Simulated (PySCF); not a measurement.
# C6H6O: runs on many settings, part 2 of 2

PySCF 2.14.0. Atoms count from 0. Earlier steps stand in the parts before.

**6. J couplings: PBE0/pcSseg-0**

The job: settings as JSON, then the geometry in Å.

```
{"job": {"kind": "j", "xc": "PBE0", "basis": "pcSseg-0"}, "charge": 0, "multiplicity": 1}
C     -2.265414     0.308284     0.531747
C     -1.297877    -0.348818    -0.077785
C     -0.166918     0.310447    -0.808423
C      1.139657    -0.009687    -0.211042
C      1.789802    -0.669408     0.776949
C      2.570652     0.081966    -0.149166
O      3.611950     0.487578    -0.568446
H     -2.311291     1.385224     0.526694
H     -3.056376    -0.198392     1.056864
H     -1.266514    -1.429993    -0.060482
H     -0.288556     1.397908    -0.810261
H     -0.147744    -0.013944    -1.855290
H      1.684241    -1.300677     1.630914
```

With the program's defaults for keys left out, this is: PBE0/pcSseg-0 indirect spin-spin coupling, non-relativistic, gas phase.

The program printed:

```text
coarse grid: 11328 points
cycle   1  E = -306.1921982925  dE =  1.317e+00  |g| = 7.684e-01  |ddm| = 4.153e+00
cycle   2  E = -305.6371624749  dE =  5.550e-01  |g| = 1.840e+00  |ddm| = 3.919e+00
cycle   3  E = -306.3215252274  dE = -6.844e-01  |g| = 8.971e-02  |ddm| = 2.757e+00
cycle   4  E = -306.3231140189  dE = -1.589e-03  |g| = 5.034e-02  |ddm| = 1.908e-01
cycle   5  E = -306.3237335380  dE = -6.195e-04  |g| = 9.867e-03  |ddm| = 7.166e-02
cycle   6  E = -306.3237549796  dE = -2.144e-05  |g| = 3.277e-03  |ddm| = 1.588e-02
cycle   7  E = -306.3237573183  dE = -2.339e-06  |g| = 1.313e-03  |ddm| = 6.839e-03
final grid: 110688 points
cycle   8  E = -306.2763117753  dE = -1.912e-05  |g| = 6.947e-03  |ddm| = 2.911e-02
cycle   9  E = -306.2762905076  dE =  2.127e-05  |g| = 1.237e-02  |ddm| = 2.727e-02
cycle  10  E = -306.2763223669  dE = -3.186e-05  |g| = 1.707e-03  |ddm| = 1.925e-02
cycle  11  E = -306.2763229780  dE = -6.111e-07  |g| = 2.256e-04  |ddm| = 2.085e-03
cycle  12  E = -306.2763229882  dE = -1.018e-08  |g| = 1.074e-04  |ddm| = 4.587e-04
cycle  13  E = -306.2763229909  dE = -2.698e-09  |g| = 3.236e-05  |ddm| = 1.922e-04
cycle  14  E = -306.2763229911  dE = -2.522e-10  |g| = 8.134e-06  |ddm| = 6.574e-05
converged SCF energy = -306.2763229911

Indirect spin-spin couplings (Hz)
  i      j    bonds     total        FC       PSO       DSO        SD
  0 C    1 C    1    170.740   180.510    -9.924     0.154         -
  0 C    2 C    2     -3.177    -2.801    -0.338    -0.039         -
  0 C    3 C    3     11.187    11.128     0.092    -0.034         -
  0 C    5 C    4      0.990     1.016     0.018    -0.044         -
  0 C    7 H    1    168.939   167.693     0.546     0.699         -
  0 C    8 H    1    174.356   173.165     0.531     0.660         -
  0 C    9 H    2     -8.559    -6.522    -1.512    -0.525         -
  0 C   10 H    3      6.236     6.585    -0.374     0.025         -
  0 C   11 H    3      9.063     9.403     0.050    -0.390         -
  1 C    2 C    1     88.653    89.371    -0.944     0.227         -
  1 C    3 C    2    -12.507   -12.394    -0.164     0.052         -
  1 C    4 C    3     10.921    11.003    -0.096     0.014         -
  1 C    5 C    3      8.521     8.578    -0.015    -0.041         -
  1 C    6 O    4     -0.366    -0.448     0.051     0.031         -
  1 C    7 H    2    -10.836    -8.603    -1.740    -0.493         -
  1 C    8 H    2     -9.264    -7.149    -1.598    -0.517         -
  1 C    9 H    1    172.444   170.964     0.544     0.936         -
  1 C   10 H    2     -8.297    -7.973    -0.207    -0.118         -
  1 C   11 H    2    -13.177   -13.173     0.089    -0.093         -
  1 C   12 H    4      0.958     0.895     0.033     0.030         -
  2 C    3 C    1     95.204    96.873    -1.930     0.260         -
  2 C    4 C    2    -10.725    -9.769    -0.891    -0.065         -
  2 C    5 C    2     -3.047    -2.769    -0.243    -0.034         -
  2 C    6 O    3     -0.141    -0.222     0.048     0.033         -
  2 C    7 H    3      9.559     9.662    -0.126     0.024         -
  2 C    8 H    3     13.497    13.840     0.117    -0.460         -
  2 C    9 H    2      0.376     0.510     0.050    -0.184         -
  2 C   10 H    1    137.362   135.030     1.338     0.994         -
  2 C   11 H    1    138.264   135.898     1.395     0.971         -
  2 C   12 H    3      1.516     1.870    -0.064    -0.290         -
  3 C    4 C    1     74.681    85.436   -10.972     0.216         -
  3 C    5 C    1     45.637    47.967    -2.614     0.284         -
  3 C    6 O    2     -3.774    -5.483     1.644     0.065         -
  3 C    7 H    4     -2.916    -2.878     0.035    -0.074         -
  3 C    8 H    4     -2.937    -2.776     0.065    -0.225         -
  3 C    9 H    3      3.706     3.770    -0.157     0.093         -
  3 C   10 H    2    -13.975   -13.852    -0.168     0.045         -
  3 C   11 H    2    -16.810   -16.690    -0.160     0.040         -
  3 C   12 H    2    -12.832   -10.848    -1.324    -0.661         -
  4 C    5 C    1     53.337    55.910    -2.824     0.252         -
  4 C    6 O    2     -3.707    -5.622     1.838     0.076         -
  4 C    7 H    5     -0.159    -0.054     0.023    -0.128         -
  4 C    9 H    4     -0.463    -0.377    -0.183     0.097         -
  4 C   10 H    3      9.102     9.478    -0.012    -0.364         -
  4 C   11 H    3      9.628    10.008    -0.006    -0.373         -
  4 C   12 H    1    218.170   218.490    -1.144     0.823         -
  5 C    6 O    1     47.893    33.568    14.445    -0.120         -
  5 C    7 H    5     -0.222    -0.149     0.038    -0.111         -
  5 C    9 H    4     -0.353    -0.224     0.026    -0.155         -
  5 C   10 H    3      0.691     0.790    -0.026    -0.073         -
  5 C   11 H    3      0.784     0.884    -0.022    -0.079         -
  5 C   12 H    2     -2.047    -1.531     0.062    -0.578         -
  6 O    9 H    5      0.207     0.040     0.046     0.121         -
  6 O   10 H    4     -0.420    -0.560     0.055     0.084         -
  6 O   11 H    4     -0.435    -0.578     0.057     0.086         -
  6 O   12 H    3      0.444     0.157     0.014     0.274         -
  7 H    8 H    2     -6.345    -4.595     1.570    -3.320         -
  7 H    9 H    3      9.568    12.057     0.743    -3.233         -
  7 H   10 H    4      0.288    -0.476    -0.812     1.576         -
  7 H   11 H    4     -2.910    -2.207     0.435    -1.138         -
  7 H   12 H    6     -0.299     0.060     0.207    -0.565         -
  8 H    9 H    3      7.795     8.608    -0.173    -0.640         -
  8 H   10 H    4     -1.416    -0.339     0.552    -1.629         -
  8 H   11 H    4     -3.069    -2.078     0.625    -1.616         -
  9 H   10 H    3      5.360     6.983     1.138    -2.761         -
  9 H   11 H    3      2.664     2.928     0.217    -0.481         -
  9 H   12 H    5      0.218    -0.009    -0.207     0.434         -
 10 H   11 H    2    -17.558   -16.748     1.020    -1.830         -
 10 H   12 H    4     -2.380    -1.474     0.544    -1.450         -
 11 H   12 H    4     -2.364    -1.461     0.573    -1.475         -
```

Wall time 5.8 s (1 thread of Intel Xeon Platinum 8488C, shared host); peak memory 0.48 GiB.

This basis has no tight s functions, so the Fermi-contact terms are rough.

Couplings of 1 Hz or more, nine at most for each number of bonds, with means over like pairs (isotopes 13C, 1H, 17O):

| pair | bonds | J (Hz) | Fermi contact (Hz) | dihedral (°) |
| --- | --- | --- | --- | --- |
| C4–H12 | 1 | 218.2 | 218.5 | – |
| C0–H8 | 1 | 174.4 | 173.2 | – |
| C1–H9 | 1 | 172.4 | 171.0 | – |
| C0–C1 | 1 | 170.7 | 180.5 | – |
| C0–H7 | 1 | 168.9 | 167.7 | – |
| C2–H10 | 1 | 137.8 | 135.5 | – |
| C2–C3 | 1 | 95.2 | 96.9 | – |
| C1–C2 | 1 | 88.7 | 89.4 | – |
| C3–C4 | 1 | 74.7 | 85.4 | – |
| H10–H11 | 2 | -17.6 | -16.7 | – |
| C3–H10 | 2 | -15.4 | -15.3 | – |
| C3–H12 | 2 | -12.8 | -10.8 | – |
| C1–C3 | 2 | -12.5 | -12.4 | – |
| C1–H7 | 2 | -10.8 | -8.6 | – |
| C1–H10 | 2 | -10.7 | -10.6 | – |
| C2–C4 | 2 | -10.7 | -9.8 | – |
| C1–H8 | 2 | -9.3 | -7.1 | – |
| C0–H9 | 2 | -8.6 | -6.5 | – |
| C2–H8 | 3 | 13.5 | 13.8 | -179 |
| C0–C3 | 3 | 11.2 | 11.1 | 118 |
| C1–C4 | 3 | 10.9 | 11.0 | -1 |
| H7–H9 | 3 | 9.6 | 12.1 | 180 |
| C2–H7 | 3 | 9.6 | 9.7 | 1 |
| C4–H10 | 3 | 9.4 | 9.7 | 121 |
| C1–C5 | 3 | 8.5 | 8.6 | 180 |
| H8–H9 | 3 | 7.8 | 8.6 | -1 |
| C0–H10 | 3 | 7.6 | 8.0 | – |
| C3–H8 | 4 | -2.9 | -2.8 | – |
| C3–H7 | 4 | -2.9 | -2.9 | – |
| H10–H12 | 4 | -2.4 | -1.5 | – |
| H8–H10 | 4 | -2.2 | -1.2 | – |
| H7–H10 | 4 | -1.3 | -1.3 | – |

The spin-dipole term was not solved, so all couplings lack that part.

The response was solved for the nuclei of C, H alone, so couplings that need other nuclei can be missing.

Quadrupole couplings from the field gradients of the same density:

| atom | isotope | eQq/h (MHz) | η |
| --- | --- | --- | --- |
| O6 | 17O | 10.4 | 0.05 |

Joined with the shifts from before (PBE0/pcSseg-1, unscaled), the couplings predict the line list below for 600 MHz.

1H NMR δ 8.68 (t, J = 2.4 Hz, 1H), 6.41 (m, 1H), 5.65 (m, 1H), 5.63 (m, 1H), 3.52 (dtd, J = 4.0, 2.3, 1.3 Hz, 2H). The letters are first-order; like nuclei with unlike couplings give more lines.

**7. Run by run: NMR shifts**

Shifts (ppm) of some atoms, chosen among heavy atoms and hydrogens apart, with basis size and wall time:

| run | C4 | C5 | C1 | C0 | H8 | H7 | O6 | functions | time |
| --- | --- | --- | --- | --- | --- | --- | --- | --- | --- |
| PBE0/pcSseg-1 | 157.9 | 153.2 | 140.5 | 126.7 | 5.65 | 5.63 | 316.8 | 149 | 20 s |
| OLYP/IGLO-II | 150.4 | 143.6 | 134.3 | 117.4 | 5.39 | 5.37 | 303.5 | 190 | 31 s |

**8. Results**

What follows sums up all 2 parts.

```
                                                              quantity                                            value
                                13C shifts against TMS (PBE0/pcSseg-1)      181.9, 157.9, 153.2, 140.5, 126.7, 37.7 ppm
1H shifts against TMS (PBE0/pcSseg-1, means over atoms taken as alike)                 8.68, 6.41, 5.65, 5.63, 3.52 ppm
                                17O shifts against H2O (PBE0/pcSseg-1)                                        316.8 ppm
                                 surface potential, least and greatest                               -1.99 V and 1.35 V
                                       lowest singlet (PBE0/def2-SVPD)                      4.31 eV (288 nm), f = 0.001
                              brightest single state of those computed                      state 6, 6.64 eV, f = 0.073
                                                        lowest triplet                                          3.88 eV
                         largest coupling of the table (PBE0/pcSseg-0)                         1J(C,H) C4–H12, 218.2 Hz
                                              range of the shift of O6                               303.5 to 316.8 ppm
                                         property runs in this session  5, of which 1 failed and 0 gave unsound results
```

In words: Single values in the summary come from the first run of each kind that ended normally (PBE0/pcSseg-1; PBE0/def2-SVPD; PBE0/pcSseg-0), which need not be the best level. At PBE0/pcSseg-1: Shielding is most anisotropic at O6 (span 684 ppm, paramagnetic term -375 ppm). By nearest atom (PBE0/pcSseg-1), the HOMO sits on O6 54 %; C3, C4 about 13 % each and the LUMO on C3, C4 about 36 % each; H12 11 %. The lowest singlet, at 4.31 eV, is HOMO→LUMO 0.98 and is dark; of the 6 states computed, the strongest absorption comes from state 6 at 6.64 eV (the last computed, so partners may be missing). The lowest triplet lies 0.43 eV below the lowest singlet (triplets in Tamm-Dancoff, singlets in full TDDFT). Of the pairs tabulated at PBE0/pcSseg-0, C4–H12 couples most strongly (218.2 Hz; Fermi contact 218.5 Hz). Couplings across rotatable bonds belong to this one conformer; where others are populated, the observed values are averages. Across the 2 runs the shift of O6 moves most, between 303.5 (OLYP/IGLO-II) and 316.8 ppm (PBE0/pcSseg-1). Couplings from bases without tight functions are rough.
